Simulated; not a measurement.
# FNi: the cost of one run

Computed with an electronic-structure code (CCSD(T) on unrestricted Hartree-Fock, scalar-relativistic (X2C), Gaussian basis cc-pVTZ-DK, unless a step's input says otherwise).

### Step 1. The system as given

Bond lengths: Ni1–F2 1.720 Å.

Coordinates:

```xyz
2

Ni    0.0000    0.0000    0.0000
F     0.0000    0.0000    1.7200
```

### Step 2. Relaxing the atoms: FNi

Contents of input.yaml:

```yaml
relax:
  f_tol: 0.003
  max_steps: 200
crystal:
  periodic: [false, false, false]
  atoms:
    - { symbol: Ni, position_ang: [0.0, 0.0, 0.0] }
    - { symbol: F, position_ang: [0.0, 0.0, 1.72] }
magnetization:
  spin_polarized: true
  initial_magnetization: 1
basis:
  gaussian: { orbitals: cc-pVTZ-DK }
hamiltonian:
  xc: hf
  pseudopotentials: { relativity: scalar }
correlation:
  method: ccsd_t
  electrons: outside_noble_gas
```

On the command line:

```sh
$ dft run input.yaml --threads 8 --pin off --max-ram 24576MiB --backend cpu --events-out ev --progress --plain --runs-dir out
```

Q: Estimate wall time and peak memory on 8 threads of AMD EPYC 7R43 (Zen 3), shared host.

About 9.8 min, with a peak of 1.5 GiB.
